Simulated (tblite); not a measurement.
**CrClO2F (SMILES [O]=[Cr](=[O])([F])[Cl]) at 3 levels**

Wanted: a comparison of 3 runs (GFN1-xTB, GFN2-xTB, IPEA1-xTB) of CrClO2F. 

The results are computed with tblite 0.8.0.

6 further runs of the same task are left out: 6 set aside as unsound or not needed.

**1. The molecule**

The species is CrClO2F (5 atoms), meant as a singlet with charge 0. As SMILES, `[O]=[Cr](=[O])([F])[Cl]`. One bond was lengthened or shortened from a relaxed shape.

Bond lengths: O1–Cr2 1.535 Å, Cr2–O3 1.535 Å, Cr2–F4 1.701 Å, Cr2–Cl5 2.419 Å. Angles: O1–Cr2–O3 108.5°, O1–Cr2–F4 110.3°, O1–Cr2–Cl5 108.7°, O3–Cr2–F4 110.3°, O3–Cr2–Cl5 108.7°, F4–Cr2–Cl5 110.2°.

**2. Energy and forces at GFN1-xTB (run 1)**

geom.xyz

```xyz
5

O     -0.341687    -0.772364     1.502645
Cr     0.008113    -0.433064     0.046645
O      1.394013    -1.012964    -0.270455
F     -1.158487    -1.083564    -1.007055
Cl     0.100000     1.972900    -0.189800
```

job.py

```python
import json
import numpy as np
from ase.io import read
from tblite.ase import TBLite
from ase.units import Debye

system = read("geom.xyz")
start = system.get_positions()

system.calc = TBLite(method="GFN1-xTB", accuracy=0.1)
print(f"E: {system.get_potential_energy():.6f} eV")
print(f"Dipole: {np.linalg.norm(system.get_dipole_moment()) / Debye:.4f} D")
print("Charges:", np.round(system.get_charges(), 4))
print("Forces (eV/angstrom):")
for a, F in zip(system, system.get_forces()):
    print(f"{a.symbol:<2} {F[0]:11.6f} {F[1]:11.6f} {F[2]:11.6f}")
json.dump(dict(energy=system.get_potential_energy(), forces=system.get_forces().tolist(), dipole=system.get_dipole_moment().tolist(), charges=system.get_charges().tolist(),
               symbols=system.get_chemical_symbols(), start=start.tolist(), final=system.positions.tolist()), open("results.json", "w"))
```

Command:

```sh
$ python job.py
```

Output:

```text
------------------------------------------------------------
  cycle        total energy    energy error   density error
------------------------------------------------------------
      1     -14.22620824358  -1.4306139E+01   1.4991888E+00
      2     -25.46557667941  -1.1239368E+01   2.9441780E+00
      3     -19.57895640113   5.8866203E+00   6.5292436E-01
      4     -20.32082503471  -7.4186863E-01   4.8492481E-01
      5     -20.55349394021  -2.3266891E-01   2.1796245E-01
      6     -20.40625179382   1.4724215E-01   3.2529855E-01
      7     -20.58696418436  -1.8071239E-01   6.5306955E-02
      8     -20.59020447886  -3.2402945E-03   5.3362221E-02
      9     -20.59285408966  -2.6496108E-03   2.2306510E-02
     10     -20.59221645941   6.3763024E-04   2.6267688E-02
     11     -20.59311396824  -8.9750882E-04   5.4706791E-03
     12     -20.59308917222   2.4796019E-05   7.0752575E-03
     13     -20.59315336077  -6.4188556E-05   8.7070171E-04
     14     -20.59315269575   6.6502239E-07   9.9776014E-04
     15     -20.59315397423  -1.2784801E-06   4.7485738E-05
     16     -20.59315397733  -3.1019241E-09   1.0596786E-05
     17     -20.59315397747  -1.3633539E-10   1.3733621E-06
------------------------------------------------------------

 total:                                   0.011 sec
E: -560.368262 eV
Dipole: 4.3618 D
Charges: [-0.3456  0.7738 -0.3457 -0.2127  0.1302]
Forces (eV/angstrom):
O    -0.151493    0.379542   -0.427540
Cr   -0.546036    0.931523   -0.663424
O    -0.379177    0.411709   -0.196636
F     1.192072    0.843273    1.052451
Cl   -0.115366   -2.566047    0.235149
```

It took 1.7 s on 1 thread of Intel Xeon at 2.50GHz (Skylake/Cascade Lake), shared host.

**3. Energy and forces at GFN2-xTB (run 2)**

geom.xyz is that of step 2.

run.py

```python
import json
import numpy as np
from tblite.interface import Calculator
from tblite.interface import symbols_to_numbers

symbols = list(map(str, np.loadtxt("geom.xyz", skiprows=2, usecols=0, dtype=str, ndmin=1)))
numbers = np.array(symbols_to_numbers(symbols))
positions = np.loadtxt("geom.xyz", skiprows=2, usecols=(1, 2, 3), ndmin=2) / 0.5291772

calculator = Calculator("GFN2-xTB", numbers, positions, charge=0, uhf=0)
calculator.set("verbosity", 0)
calculator.set("accuracy", 0.1)
sp = calculator.singlepoint()

print(f"Energy: {sp.get('energy') * 27.211386:.8f} eV")
eps = np.atleast_2d(sp.get("orbital-energies")) * 27.211386
occ = np.atleast_2d(sp.get("orbital-occupations"))
filled = occ.sum(axis=0) if eps.shape[0] == 1 else occ[0]
homo = np.nonzero(filled > 0.5)[0].max()
print("  MO   occupation   energy/eV")
for i in range(max(0, homo - 4), min(eps.shape[1], homo + 5)):
    print(f"{i + 1:4d} {filled[i]:10.4f} {eps[0, i]:12.4f}")
mu = sp.get("dipole") * 2.541746
print(f"|mu|: {np.linalg.norm(mu):.4f} D, components " + " ".join(f"{c:.4f}" for c in mu))
q = sp.get("charges")
g = sp.get("gradient")
print("atom     charge      dE/dx        dE/dy        dE/dz   (Eh/bohr)")
for i, s in enumerate(symbols):
    print(f"{s:<2}{i + 1:<3} {q[i]:9.4f} {g[i, 0]:12.7f} {g[i, 1]:12.7f} {g[i, 2]:12.7f}")
print(f"gradient norm {np.linalg.norm(g):.6f} Eh/bohr")
out = {k: np.asarray(sp.get(k)).tolist() for k in ("energy", "gradient", "charges", "dipole", "orbital-energies", "orbital-occupations")}
out.update(symbols=symbols, positions=(positions * 0.529177210903).tolist())
json.dump(out, open("results.json", "w"))
```

Command:

```sh
$ python run.py
```

Output:

```text
Energy: -530.46773802 eV
  MO   occupation   energy/eV
  12     2.0000     -14.5261
  13     2.0000     -14.2133
  14     2.0000     -13.9260
  15     2.0000     -13.3367
  16     2.0000     -13.1922
  17     0.0000     -11.5050
  18     0.0000     -10.2047
  19     0.0000      -9.8914
  20     0.0000      -8.5407
|mu|: 2.8692 D, components -1.3423 1.9813 -1.5827
atom     charge      dE/dx        dE/dy        dE/dz   (Eh/bohr)
O 1     -0.2745    0.0096162   -0.0082426   -0.0163878
Cr2      0.7651    0.0082164   -0.0262724    0.0116501
O 3     -0.2745   -0.0170091   -0.0045628    0.0108422
F 4     -0.1836   -0.0030712   -0.0110101   -0.0015110
Cl5     -0.0325    0.0022477    0.0500879   -0.0045935
gradient norm 0.066468 Eh/bohr
```

It took 0.5 s on 1 thread of Intel Xeon at 2.50GHz (Skylake/Cascade Lake), shared host.

**4. Energy and forces at IPEA1-xTB (run 3)**

molecule.xyz

```xyz
5

O     -0.341687    -0.772364     1.502645
Cr     0.008113    -0.433064     0.046645
O      1.394013    -1.012964    -0.270455
F     -1.158487    -1.083564    -1.007055
Cl     0.100000     1.972900    -0.189800
```

calc.py

```python
# IPEA1-xTB energy and gradient
import json
import numpy as np
from tblite.interface import Calculator
from tblite.interface import symbols_to_numbers

symbols = list(map(str, np.loadtxt("molecule.xyz", skiprows=2, usecols=0, dtype=str, ndmin=1)))
numbers = np.array(symbols_to_numbers(symbols))
positions = np.loadtxt("molecule.xyz", skiprows=2, usecols=(1, 2, 3), ndmin=2) / 0.529177210903

calc = Calculator("IPEA1-xTB", numbers, positions, charge=0, uhf=0)
calc.set("verbosity", 0)
calc.set("accuracy", 0.1)
calc.add("spin-polarization", 1.0)
res = calc.singlepoint()

print(f"E(total): {res.get('energy'):.8f} Eh")
eps = np.atleast_2d(res.get("orbital-energies")) * 27.211386
occ = np.atleast_2d(res.get("orbital-occupations"))
filled = occ.sum(axis=0) if eps.shape[0] == 1 else occ[0]
homo = np.nonzero(filled > 0.5)[0].max()
print(f"HOMO {eps[0, homo]:.4f} eV")
if homo + 1 < eps.shape[1]:
    print(f"LUMO {eps[0, homo + 1]:.4f} eV, gap {eps[0, homo + 1] - eps[0, homo]:.4f} eV")
mu = res.get("dipole") * 2.541746
print(f"|mu|: {np.linalg.norm(mu):.4f} D, components " + " ".join(f"{c:.4f}" for c in mu))
q = res.get("charges")
g = res.get("gradient")
print("atom     charge      dE/dx        dE/dy        dE/dz   (Eh/bohr)")
for i, s in enumerate(symbols):
    print(f"{s:<2}{i + 1:<3} {q[i]:9.4f} {g[i, 0]:12.7f} {g[i, 1]:12.7f} {g[i, 2]:12.7f}")
print(f"gradient norm {np.linalg.norm(g):.6f} Eh/bohr")
out = {k: np.asarray(res.get(k)).tolist() for k in ("energy", "gradient", "charges", "dipole", "orbital-energies", "orbital-occupations")}
out.update(symbols=symbols, positions=(positions * 0.529177210903).tolist())
json.dump(out, open("results.json", "w"))
```

Command:

```sh
$ python calc.py
```

Output:

```text
E(total): -21.36557133 Eh
HOMO -14.1858 eV
LUMO -12.1548 eV, gap 2.0310 eV
|mu|: 1.4759 D, components -0.8879 0.6821 -0.9616
atom     charge      dE/dx        dE/dy        dE/dz   (Eh/bohr)
O 1     -0.1929   -0.0005213   -0.0079293    0.0178554
Cr2      0.5996    0.0116530   -0.0409815    0.0170199
O 3     -0.1929    0.0166484   -0.0103222    0.0003515
F 4     -0.1580   -0.0306080   -0.0185348   -0.0274458
Cl5     -0.0558    0.0028279    0.0777678   -0.0077810
gradient norm 0.104980 Eh/bohr
```

It took 0.47 s on 1 thread of Intel Xeon at 2.50GHz (Skylake/Cascade Lake), shared host.

**5. Overview of the runs**

| run | level | spin polarization | energy (Eh) | dipole moment (D) | largest force (eV/Å) | wall time |
| --- | --- | --- | --- | --- | --- | --- |
| 1 | GFN1-xTB | – | -20.593154 | 4.36 | 2.579 | 1.7 s |
| 2 | GFN2-xTB | – | -19.494330 | 2.87 | 2.589 | 0.5 s |
| 3 | IPEA1-xTB | 1 | -21.365571 | 1.48 | 4.022 | 0.47 s |

**6. Summary of results**

| quantity | value |
| --- | --- |
| run 3: total energy | -21.36557 Eh |
| run 3: dipole moment | 1.48 D |
| run 3: HOMO energy | -14.19 eV |
| run 3: LUMO energy | -12.15 eV |
| run 3: HOMO–LUMO gap | 2.03 eV |
| run 3: largest force on an atom | 4.022 eV/Å |

The dipole moment (its size) runs from 1.48 D (IPEA1-xTB) to 4.36 D (GFN1-xTB). Force-field and semi-empirical energies have zeros of their own, so their totals don't compare. All runs together took 2.7 s, the longest 1.7 s.
